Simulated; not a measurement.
# Ba: a trial structure relaxed

Where does this trial cell of Ba go when cell and atoms are let free?

Program: an electronic-structure code. Level of theory: DFT PBE, scalar-relativistic, plane waves, PAW. These are calculated values, not measurements.

## 1. The structure to begin with

The structure is hexagonal, space group P6/mmm (No. 191). The conventional cell has a = 5.982 Å, b = 5.982 Å, c = 14.000 Å, α = 90.00°, β = 90.00°, γ = 120.00°. Around Ba (site symmetry -6m2) lie 3 Ba at 3.45 Å.

As a file:

```cif
data_structure
_symmetry_space_group_name_H-M 'P6/mmm'
_symmetry_Int_Tables_number 191
_cell_length_a 5.9816
_cell_length_b 5.9816
_cell_length_c 14.0000
_cell_angle_alpha 90.000
_cell_angle_beta 90.000
_cell_angle_gamma 120.000
_cell_volume 433.80
loop_
_atom_site_label
_atom_site_type_symbol
_atom_site_symmetry_multiplicity
_atom_site_Wyckoff_symbol
_atom_site_fract_x
_atom_site_fract_y
_atom_site_fract_z
_atom_site_occupancy
Ba1 Ba 2 d 0.33333 0.66667 0.50000 1
```

A structure generator made this guess: random sheet by layer group and Wyckoff sites. Its size is a rough estimate.

Only a and b are periodic; c spans vacuum, so the box's volume, pressure and space group aren't properties of the sheet.

## 2. The guess as it stands, on a coarse mesh

Input file input.yaml:

```yaml
crystal:
  lattice:
    - [5.981576, 0.0, 0.0]
    - [-2.990788, 5.180197, 0.0]
    - [0.0, 0.0, 14.0]
  atoms:
    - { symbol: Ba, position: [0.33333333, 0.66666667, 0.5] }
    - { symbol: Ba, position: [0.66666667, 0.33333333, 0.5] }
  periodic: [true, true, false]
basis:
  ecutwfc: 420
kpoints:
  mp_grid: { grid: [3, 3, 1] }
hamiltonian:
  xc: pbe
scf:
  occupations: { method: gaussian, width: 0.1 }
  lower_state_search: "off"
output:
  forces: true
  stress: true
  eigenvalues: true
```

The run is started by

```console
dft run input.yaml --threads 1 --pin off --max-ram 2048MiB --backend cpu --events-out ev --progress --plain --runs-dir out
```

What it wrote, cut to the lines that bear on the results:

```text
Warning: crystal.periodic: the lattice vector that does not repeat stood 0.000° off the slab's normal, 14.000 Å along it as the deck builds it. The run solves the slab on a vector along the normal, 23.800 Å long, with every atom where it was (on the deck's vector they left 14.00 Å outside [...]
Warning: RAYON_NUM_THREADS=1 ignored (pool sized by the plan → 1); use --threads N
[...]
Pseudopotentials: kind: paw
Pseudopotential: Ba, paw, valence charge 10, recommended cutoff 420 eV (normal), Ba.paw
Functional definition: PBE
[...]
Crystal: 2 atoms, lattice volume = 737.461 Å³
Basis set: ecut = 420 eV, 14323 PW (Γ), exchange–correlation on 80×80×320 points (8 copies of the dense FFT grid, shifted against one another)
Bands: 14, of which v1, the nominal top of the filled ones, is band 10 counted from 1 (9 counted from 0)
Symmetry: 24 space group operations
[...]
SCF iter   8: F=-11896.078457 eV  HF=-11896.078457 eV  |F-HF|=4.95e-8  |Δ(HF+E_count)|=   4.10e-7  Δρ=1.23e-6  dr2=1.54e-8  ethr=5.00e-10  ⟨swp⟩=13.7  Hψ=294  notcnv=0
[...]
SCF converged after 8 iterations
Free energy (F): -11896.078457 eV
[...]
E sigma→0 (E₀):  -11896.064228 eV
Entropy (-TS):   -0.028459 eV (-14.229 meV/atom)
Fermi energy:    -2.502313 eV
[...]
--- Forces (eV/Å), atoms counted from 1 ---
  atom   1  Ba     0.00000000    -0.00000000     0.00000000
  atom   2  Ba     0.00000000     0.00000000    -0.00000000
[...]
--- 2D stress c σ (N/m, compression-positive) ---
        0.798398      -0.000000       0.000000
        0.000000       0.798398       0.000000
        0.000000       0.000000       0.000000
  P = ½ c Tr σ = 0.7984 N/m
--- Band table (eV) ---
  k-point 0: bands = ["-32.1558", "-31.7946", "-17.8084", "-17.8084", "-17.4916", "-17.1000", "-16.5768", "-16.5768", "-4.2574", "-2.3830", "-2.0752", "-2.0752", "-2.0695", "-1.3487"]
[...]
```

Wall time 4.9 s (1 thread of Arm Neoverse V1, shared host); peak memory 0.58 GiB.

From the probe: largest force 0.00 eV/Å, gap on this mesh none (metal). A cheap, loose relaxation comes first.

(Part 1 of 3 ends here.)
